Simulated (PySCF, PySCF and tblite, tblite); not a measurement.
# C₃H₇BF₂O₂: conformers and averaged spectra, part 2 of 4

PySCF and tblite. Atoms count from 0.

## Step 3: GFN2-xTB relaxation, conformer 4

The job: settings as JSON, then the geometry in Å.

```
{"job": {"xc": "GFN2-xTB", "basis": "xTB", "kind": "relax"}, "charge": 0, "multiplicity": 1}
O      2.039200    -1.034500    -1.313000
B      1.479700     0.130100    -0.617200
O      2.286500     0.783400     0.429800
C      0.041800     0.700100    -1.008200
C     -0.949000     0.680000     0.182700
C     -1.442600    -0.725900     0.532500
F     -2.477000    -0.628500     1.437800
F     -0.411200    -1.460200     1.109800
H      1.738700    -1.815700    -0.778800
H      2.027800     0.321900     1.270900
H      0.173900     1.737900    -1.346400
H     -0.371600     0.103800    -1.848300
H     -1.836800     1.290300    -0.108300
H     -0.494500     1.165600     1.067300
H     -1.809500    -1.240400    -0.370400
```

What it wrote:

```text
step      E/eV     max force
  0    -785.35163    2.935
  1    -785.68840    1.759
  2    -785.81999    1.137
  3    -785.84240    0.658
  4    -785.86958    0.392
  5    -785.88361    0.446
  6    -785.94522    0.868
  7    -786.00041    1.284
  8    -786.10065    1.586
  9    -786.23335    0.983
 10    -786.28903    1.575
 11    -786.40175    0.924
 12    -786.47367    0.689
 13    -786.52393    0.629
 14    -786.56023    0.576
 15    -786.63561    0.634
 16    -786.68644    0.698
 17    -786.71125    0.952
 18    -786.72912    1.015
 19    -786.75325    0.383
 20    -786.76510    0.272
 21    -786.79010    0.350
 22    -786.80228    0.299
 23    -786.81105    0.190
 24    -786.81611    0.172
 25    -786.81944    0.141
 26    -786.82134    0.103
 27    -786.82277    0.081
 28    -786.82393    0.083
 29    -786.82540    0.101
 30    -786.82725    0.136
 31    -786.82943    0.130
 32    -786.83182    0.108
 33    -786.83446    0.149
 34    -786.83722    0.151
 35    -786.83966    0.102
 36    -786.84155    0.106
 37    -786.84315    0.105
 38    -786.84465    0.101
 39    -786.84583    0.099
 40    -786.84658    0.081
 41    -786.84705    0.062
 42    -786.84738    0.044
 43    -786.84760    0.026
 44    -786.84760    0.026
 45    -786.84766    0.022
 46    -786.84776    0.024
 47    -786.84781    0.023
 48    -786.84793    0.028
 49    -786.84801    0.026
 50    -786.84811    0.023
 51    -786.84821    0.025
 52    -786.84835    0.031
 53    -786.84848    0.036
 54    -786.84857    0.032
 55    -786.84864    0.024
 56    -786.84872    0.025
 57    -786.84880    0.023
 58    -786.84889    0.024
 59    -786.84897    0.023
 60    -786.84905    0.025
 61    -786.84912    0.028
 62    -786.84920    0.022
 63    -786.84925    0.021
 64    -786.84930    0.017
 65    -786.84934    0.017
 66    -786.84938    0.019
 67    -786.84943    0.021
 68    -786.84946    0.017
 69    -786.84949    0.013
 70    -786.84952    0.014
 71    -786.84955    0.013
 72    -786.84957    0.012
 73    -786.84959    0.011
 74    -786.84961    0.010
 75    -786.84962    0.010
 76    -786.84963    0.007
 77    -786.84964    0.010
 78    -786.84965    0.011
 79    -786.84966    0.007
 80    -786.84967    0.006
 81    -786.84968    0.009
 82    -786.84970    0.013
 83    -786.84971    0.012
 84    -786.84973    0.012
 85    -786.84975    0.009
 86    -786.84976    0.008
 87    -786.84977    0.007
 88    -786.84978    0.008
 89    -786.84979    0.010
 90    -786.84980    0.008
 91    -786.84982    0.008
 92    -786.84983    0.009
 93    -786.84984    0.009
 94    -786.84986    0.009
 95    -786.84987    0.009
 96    -786.84988    0.008
 97    -786.84989    0.011
 98    -786.84991    0.015
 99    -786.84992    0.013
100    -786.84993    0.007
101    -786.84994    0.006
102    -786.84995    0.009
103    -786.84996    0.010
104    -786.84997    0.009
105    -786.84998    0.007
106    -786.84998    0.006
107    -786.84999    0.006
108    -786.85000    0.006
109    -786.85001    0.008
110    -786.85002    0.009
111    -786.85004    0.012
112    -786.85006    0.014
113    -786.85009    0.015
114    -786.85013    0.011
115    -786.85016    0.014
116    -786.85018    0.012
117    -786.85021    0.014
118    -786.85024    0.016
119    -786.85027    0.012
120    -786.85029    0.010
121    -786.85030    0.008
122    -786.85031    0.007
123    -786.85032    0.005
124    -786.85032    0.005
125    -786.85033    0.006
126    -786.85033    0.006
127    -786.85034    0.004
128    -786.85034    0.003
```

The energy fell by 1.499 eV, and the atoms moved 0.37 Å (root mean square).

GFN2-xTB relaxation, conformer 5:

The job: settings as JSON, then the geometry in Å.

```
{"job": {"xc": "GFN2-xTB", "basis": "xTB", "kind": "relax"}, "charge": 0, "multiplicity": 1}
O      2.587800    -0.676300     0.801900
B      1.366700     0.103500     0.511300
O      1.030700     1.226700     1.379700
C      0.471400    -0.257100    -0.759700
C     -0.914300    -0.815100    -0.366100
C     -1.883700     0.265600     0.122400
F     -3.101400    -0.307500     0.408900
F     -2.052700     1.241100    -0.840600
H      3.301400    -0.212700     0.302400
H      1.475900     2.005200     0.970400
H      0.375100     0.627200    -1.405300
H      1.005600    -1.048700    -1.329000
H     -0.816900    -1.606500     0.408600
H     -1.354900    -1.286700    -1.278400
H     -1.495200     0.749300     1.051500
```

What it wrote:

```text
step      E/eV     max force
  0    -785.28844    2.816
  1    -785.58523    1.737
  2    -785.71250    1.176
  3    -785.73748    0.635
  4    -785.76697    0.407
  5    -785.78264    0.474
  6    -785.82597    0.694
  7    -785.86960    0.936
  8    -785.93580    1.270
  9    -786.03020    0.847
 10    -786.12889    0.926
 11    -786.22683    1.220
 12    -785.65369    3.651
 13    -786.32086    0.755
 14    -786.36396    0.690
 15    -786.47927    0.960
 16    -786.53176    0.670
 17    -786.62056    0.534
 18    -786.66216    0.431
 19    -786.69153    0.393
 20    -786.72197    0.396
 21    -786.74250    0.572
 22    -786.75636    0.307
 23    -786.76581    0.248
 24    -786.77506    0.169
 25    -786.77955    0.158
 26    -786.78252    0.104
 27    -786.78360    0.095
 28    -786.78453    0.071
 29    -786.78544    0.074
 30    -786.78656    0.098
 31    -786.78805    0.142
 32    -786.79013    0.163
 33    -786.79279    0.137
 34    -786.79603    0.149
 35    -786.79956    0.154
 36    -786.80263    0.112
 37    -786.80460    0.090
 38    -786.80565    0.069
 39    -786.80621    0.064
 40    -786.80670    0.053
 41    -786.80729    0.059
 42    -786.80788    0.062
 43    -786.80837    0.063
 44    -786.80877    0.050
 45    -786.80920    0.049
 46    -786.80971    0.052
 47    -786.81027    0.062
 48    -786.81090    0.061
 49    -786.81162    0.075
 50    -786.81235    0.065
 51    -786.81289    0.044
 52    -786.81317    0.038
 53    -786.81317    0.038
 54    -786.81328    0.035
 55    -786.81355    0.031
 56    -786.81367    0.032
 57    -786.81388    0.037
 58    -786.81405    0.040
 59    -786.81427    0.044
 60    -786.81451    0.050
 61    -786.81480    0.050
 62    -786.81510    0.043
 63    -786.81540    0.036
 64    -786.81567    0.042
 65    -786.81588    0.041
 66    -786.81603    0.031
 67    -786.81615    0.027
 68    -786.81630    0.028
 69    -786.81647    0.029
 70    -786.81663    0.031
 71    -786.81677    0.033
 72    -786.81693    0.035
 73    -786.81711    0.032
 74    -786.81727    0.032
 75    -786.81741    0.027
 76    -786.81754    0.029
 77    -786.81768    0.036
 78    -786.81783    0.041
 79    -786.81799    0.037
 80    -786.81818    0.036
 81    -786.81843    0.047
 82    -786.81872    0.040
 83    -786.81896    0.036
 84    -786.81913    0.036
 85    -786.81928    0.036
 86    -786.81946    0.037
 87    -786.81965    0.036
 88    -786.81983    0.031
 89    -786.81998    0.032
 90    -786.82017    0.042
 91    -786.82039    0.038
 92    -786.82057    0.035
 93    -786.82068    0.029
 94    -786.82078    0.026
 95    -786.82092    0.036
 96    -786.82108    0.043
 97    -786.82124    0.044
 98    -786.82138    0.027
 99    -786.82149    0.036
100    -786.82162    0.031
101    -786.82176    0.033
102    -786.82186    0.027
103    -786.82194    0.022
104    -786.82206    0.026
105    -786.82217    0.027
106    -786.82225    0.022
107    -786.82229    0.015
108    -786.82232    0.014
109    -786.82236    0.017
110    -786.82244    0.023
111    -786.82252    0.025
112    -786.82261    0.025
113    -786.82270    0.028
114    -786.82285    0.030
115    -786.82304    0.042
116    -786.82325    0.036
117    -786.82345    0.038
118    -786.82369    0.044
119    -786.82396    0.043
120    -786.82434    0.042
121    -786.82476    0.048
122    -786.82503    0.105
123    -786.82352    0.291
124    -786.82566    0.053
125    -786.82601    0.050
126    -786.82401    0.424
127    -786.82746    0.060
128    -786.82797    0.058
129    -786.82785    0.250
130    -786.82905    0.049
131    -786.82945    0.041
132    -786.83026    0.130
133    -786.83082    0.044
134    -786.83112    0.036
135    -786.83144    0.045
136    -786.83169    0.044
137    -786.83192    0.035
138    -786.83210    0.046
139    -786.83228    0.037
140    -786.83249    0.039
141    -786.83265    0.027
142    -786.83279    0.026
143    -786.83288    0.027
144    -786.83297    0.026
145    -786.83310    0.036
146    -786.83329    0.041
147    -786.83349    0.044
148    -786.83365    0.072
149    -786.83382    0.050
150    -786.83405    0.052
151    -786.83478    0.080
152    -786.83536    0.071
153    -786.83603    0.097
154    -786.83628    0.092
155    -786.83671    0.043
156    -786.83683    0.041
157    -786.83703    0.050
158    -786.83715    0.047
159    -786.83726    0.029
160    -786.83733    0.016
161    -786.83738    0.020
162    -786.83742    0.018
163    -786.83745    0.011
164    -786.83747    0.012
165    -786.83748    0.013
166    -786.83750    0.011
167    -786.83752    0.008
168    -786.83753    0.005
169    -786.83753    0.004
```

Relaxing gained 1.549 eV and moved the atoms by 0.71 Å on average (rms).

GFN2-xTB relaxation, conformer 6:

The job: settings as JSON, then the geometry in Å.

```
{"job": {"xc": "GFN2-xTB", "basis": "xTB", "kind": "relax"}, "charge": 0, "multiplicity": 1}
O     -1.674400     0.385900    -1.599300
B     -1.326900    -0.190500    -0.318700
O     -1.799500    -1.529000     0.051900
C     -0.389800     0.623900     0.694800
C      0.921800    -0.118700     1.036000
C      1.932900    -0.100600    -0.124000
F      2.216500     1.202700    -0.510000
F      1.470900    -0.808100    -1.203800
H     -2.518400     0.879500    -1.422100
H     -2.674600    -1.362700     0.513200
H     -0.178900     1.621900     0.285100
H     -0.965500     0.754100     1.646000
H      0.709300    -1.166900     1.336300
H      1.394300     0.382100     1.902000
H      2.877800    -0.565700     0.224900
```

What it wrote:

```text
step      E/eV     max force
  0    -785.20895    2.904
  1    -785.51460    1.651
  2    -785.64177    0.916
  3    -785.66568    0.646
  4    -785.69412    0.373
  5    -785.70797    0.443
  6    -785.76827    0.847
  7    -785.81696    1.017
  8    -785.90426    1.164
  9    -785.99514    0.739
 10    -785.89999    2.781
 11    -786.14199    1.119
 12    -786.21418    0.839
 13    -786.12767    3.085
 14    -786.34444    0.761
 15    -786.38972    0.706
 16    -786.44630    2.336
 17    -786.54106    0.642
 18    -786.57970    0.448
 19    -786.64617    0.585
 20    -786.66827    0.363
 21    -786.70041    0.301
 22    -786.71726    0.488
 23    -786.72712    0.268
 24    -786.73448    0.348
 25    -786.73968    0.248
 26    -786.74433    0.145
 27    -786.74615    0.103
 28    -786.74812    0.110
 29    -786.74953    0.093
 30    -786.75095    0.082
 31    -786.75208    0.092
 32    -786.75332    0.101
 33    -786.75505    0.160
 34    -786.75780    0.223
 35    -786.76137    0.239
 36    -786.76478    0.181
 37    -786.76768    0.133
 38    -786.77045    0.136
 39    -786.77331    0.148
 40    -786.77611    0.168
 41    -786.77857    0.133
 42    -786.78076    0.142
 43    -786.78282    0.126
 44    -786.78481    0.105
 45    -786.78651    0.097
 46    -786.78776    0.105
 47    -786.78880    0.088
 48    -786.78983    0.096
 49    -786.79074    0.089
 50    -786.79146    0.078
 51    -786.79207    0.083
 52    -786.79278    0.092
 53    -786.79375    0.115
 54    -786.79481    0.092
 55    -786.79561    0.060
 56    -786.79616    0.062
 57    -786.79672    0.063
 58    -786.79737    0.095
 59    -786.79807    0.072
 60    -786.79874    0.089
 61    -786.79934    0.089
 62    -786.80001    0.072
 63    -786.80057    0.063
 64    -786.80114    0.050
 65    -786.80146    0.035
 66    -786.80146    0.035
 67    -786.80158    0.034
 68    -786.80193    0.036
 69    -786.80207    0.036
 70    -786.80231    0.033
 71    -786.80242    0.035
 72    -786.80253    0.030
 73    -786.80263    0.023
 74    -786.80272    0.024
 75    -786.80278    0.021
 76    -786.80283    0.020
 77    -786.80290    0.024
 78    -786.80298    0.031
 79    -786.80307    0.027
 80    -786.80314    0.021
 81    -786.80319    0.021
 82    -786.80326    0.023
 83    -786.80336    0.027
 84    -786.80347    0.028
 85    -786.80358    0.024
 86    -786.80366    0.022
 87    -786.80374    0.021
 88    -786.80381    0.024
 89    -786.80388    0.023
 90    -786.80396    0.021
 91    -786.80403    0.026
 92    -786.80411    0.028
 93    -786.80419    0.024
 94    -786.80425    0.020
 95    -786.80431    0.019
 96    -786.80435    0.016
 97    -786.80438    0.015
 98    -786.80441    0.011
 99    -786.80443    0.015
100    -786.80445    0.013
101    -786.80447    0.010
102    -786.80448    0.010
103    -786.80449    0.009
104    -786.80450    0.011
105    -786.80452    0.009
106    -786.80452    0.008
107    -786.80453    0.006
108    -786.80454    0.007
109    -786.80454    0.006
110    -786.80455    0.006
111    -786.80455    0.005
112    -786.80456    0.004
113    -786.80456    0.004
114    -786.80456    0.005
115    -786.80456    0.005
116    -786.80456    0.004
```

The energy fell by 1.596 eV, and the atoms moved 0.45 Å (root mean square).

## Step 4: GFN2-xTB relaxation, conformer 7

The job: settings as JSON, then the geometry in Å.

```
{"job": {"xc": "GFN2-xTB", "basis": "xTB", "kind": "relax"}, "charge": 0, "multiplicity": 1}
O     -2.710200    -0.735600     1.085500
B     -1.703600    -0.387400     0.088400
O     -2.075900    -0.197500    -1.294900
C     -0.172700    -0.253100     0.547600
C      0.757700     0.090800    -0.604900
C      2.211600     0.211700    -0.166900
F      2.661100    -0.983900     0.360400
F      2.356800     1.216500     0.787600
H     -3.029600     0.136900     1.433100
H     -2.297700     0.771000    -1.361800
H     -0.116500     0.526000     1.334700
H      0.133000    -1.231500     1.007100
H      0.440500     1.062000    -1.051900
H      0.696500    -0.695100    -1.398600
H      2.844700     0.477200    -1.039100
```

What it wrote:

```text
step      E/eV     max force
  0    -785.32489    2.693
  1    -785.60969    1.544
  2    -785.72608    0.836
  3    -785.74863    0.583
  4    -785.77358    0.379
  5    -785.78666    0.422
  6    -785.84165    0.855
  7    -785.88863    0.960
  8    -785.96649    1.098
  9    -786.05473    0.687
 10    -786.04301    2.101
 11    -786.20741    1.175
 12    -786.28179    0.962
 13    -786.27395    2.376
 14    -786.40720    0.685
 15    -786.44669    0.630
 16    -786.51949    2.059
 17    -786.60085    0.761
 18    -786.64259    0.415
 19    -786.68820    0.472
 20    -786.70970    0.370
 21    -786.73938    0.293
 22    -786.75553    0.358
 23    -786.76515    0.258
 24    -786.77078    0.183
 25    -786.77431    0.132
 26    -786.77655    0.121
 27    -786.77807    0.100
 28    -786.77913    0.076
 29    -786.78004    0.062
 30    -786.78070    0.058
 31    -786.78114    0.037
 32    -786.78114    0.037
 33    -786.78125    0.033
 34    -786.78174    0.038
 35    -786.78190    0.038
 36    -786.78224    0.042
 37    -786.78247    0.037
 38    -786.78266    0.034
 39    -786.78281    0.034
 40    -786.78302    0.046
 41    -786.78330    0.054
 42    -786.78362    0.056
 43    -786.78388    0.045
 44    -786.78408    0.032
 45    -786.78426    0.031
 46    -786.78447    0.035
 47    -786.78471    0.059
 48    -786.78500    0.073
 49    -786.78536    0.073
 50    -786.78580    0.067
 51    -786.78630    0.056
 52    -786.78681    0.055
 53    -786.78733    0.054
 54    -786.78791    0.068
 55    -786.78850    0.067
 56    -786.78898    0.053
 57    -786.78928    0.036
 58    -786.78946    0.025
 59    -786.78958    0.023
 60    -786.78968    0.024
 61    -786.78979    0.025
 62    -786.78994    0.036
 63    -786.79009    0.037
 64    -786.79020    0.026
 65    -786.79028    0.022
 66    -786.79035    0.021
 67    -786.79044    0.022
 68    -786.79051    0.022
 69    -786.79057    0.022
 70    -786.79061    0.021
 71    -786.79067    0.019
 72    -786.79075    0.023
 73    -786.79082    0.021
 74    -786.79088    0.020
 75    -786.79095    0.024
 76    -786.79105    0.030
 77    -786.79118    0.028
 78    -786.79129    0.025
 79    -786.79135    0.017
 80    -786.79139    0.015
 81    -786.79143    0.016
 82    -786.79148    0.019
 83    -786.79152    0.017
 84    -786.79156    0.016
 85    -786.79160    0.019
 86    -786.79162    0.013
 87    -786.79164    0.008
 88    -786.79164    0.006
 89    -786.79165    0.005
 90    -786.79165    0.007
 91    -786.79166    0.005
 92    -786.79167    0.005
 93    -786.79167    0.005
 94    -786.79167    0.005
 95    -786.79168    0.004
```

The energy fell by 1.467 eV, and the atoms moved 0.38 Å (root mean square).

## Step 5: Shieldings, conformer 1: PBE0/pcSseg-1

The job: settings as JSON, then the geometry in Å.

```
{"job": {"xc": "PBE0", "basis": "pcSseg-1", "kind": "nmr", "pop": true}, "charge": 0, "multiplicity": 1}
O     -2.202184    -1.903401     0.482473
B     -1.567863    -0.705865     0.375443
O     -2.264792     0.410561     0.649025
C     -0.034017    -0.575677    -0.082972
C      0.532070     0.833829     0.088724
C      1.971094     0.916086    -0.384735
F      2.788051     0.158714     0.393350
F      2.445316     2.185176    -0.293077
H     -1.690868    -2.686872     0.290187
H     -3.174012     0.255667     0.909144
H      0.589487    -1.274626     0.479941
H      0.052391    -0.865988    -1.134166
H      0.496129     1.124748     1.139104
H     -0.058383     1.550652    -0.481048
H      2.113168     0.584985    -1.425896
```

What it wrote:

```text
coarse grid: 13032 points
cycle   1  E = -492.8027319342  dE =  1.068e+00  |g| = 1.064e+00  |ddm| = 3.246e+00
cycle   2  E = -492.6399804419  dE =  1.628e-01  |g| = 1.472e+00  |ddm| = 1.501e+00
cycle   3  E = -492.9979419811  dE = -3.580e-01  |g| = 8.228e-02  |ddm| = 9.168e-01
cycle   4  E = -492.9990759903  dE = -1.134e-03  |g| = 4.004e-02  |ddm| = 8.688e-02
cycle   5  E = -492.9994458804  dE = -3.699e-04  |g| = 5.745e-03  |ddm| = 3.407e-02
cycle   6  E = -492.9994516626  dE = -5.782e-06  |g| = 2.078e-03  |ddm| = 4.834e-03
final grid: 128064 points
cycle   7  E = -493.0758396070  dE = -5.461e-05  |g| = 9.929e-03  |ddm| = 2.399e-02
cycle   8  E = -493.0758230233  dE =  1.658e-05  |g| = 1.405e-02  |ddm| = 1.575e-02
cycle   9  E = -493.0758591862  dE = -3.616e-05  |g| = 7.504e-04  |ddm| = 8.750e-03
cycle  10  E = -493.0758592881  dE = -1.020e-07  |g| = 2.349e-04  |ddm| = 7.325e-04
cycle  11  E = -493.0758592984  dE = -1.023e-08  |g| = 6.324e-05  |ddm| = 2.001e-04
cycle  12  E = -493.0758592991  dE = -7.000e-10  |g| = 2.182e-05  |ddm| = 5.076e-05
converged SCF energy = -493.0758592991

GIAO shielding tensors (ppm)
atom      isotropic    diamagn.    paramagn.     s11        s22        s33       span
  0 O      207.607     385.402    -177.795     90.960    262.655    269.205    178.245
  1 B       71.204     192.876    -121.673     54.060     67.691     91.861     37.801
  2 O      217.480     387.213    -169.734    116.789    255.042    280.608    163.819
  3 C      175.814     256.746     -80.932    168.167    170.410    188.865     20.698
  4 C      153.038     249.254     -96.216    135.905    148.604    174.607     38.702
  5 C       60.927     241.662    -180.735     40.444     67.278     75.059     34.615
  6 F      315.510     472.956    -157.446    224.391    340.901    381.240    156.848
  7 F      302.181     468.965    -166.784    199.362    335.904    371.277    171.915
  8 H       27.652      32.006      -4.353     21.732     24.958     36.267     14.535
  9 H       27.513      28.917      -1.404     21.638     22.800     38.101     16.463
 10 H       30.939      33.619      -2.680     25.454     31.657     35.707     10.254
 11 H       31.192      33.535      -2.343     26.665     30.383     36.530      9.865
 12 H       29.761      31.113      -1.352     25.510     30.085     33.689      8.179
 13 H       29.779      31.471      -1.692     24.641     30.461     34.236      9.595
 14 H       25.821      28.554      -2.733     23.584     25.217     28.662      5.078
```

It took 32 s on 1 thread of Intel Xeon Platinum 8259CL at 2.50GHz, shared host; peak memory 0.76 GiB.

Key values: HOMO -8.82 eV, LUMO 1.00 eV; dipole 3.28 D.

(Continued in part 3 of 4.)
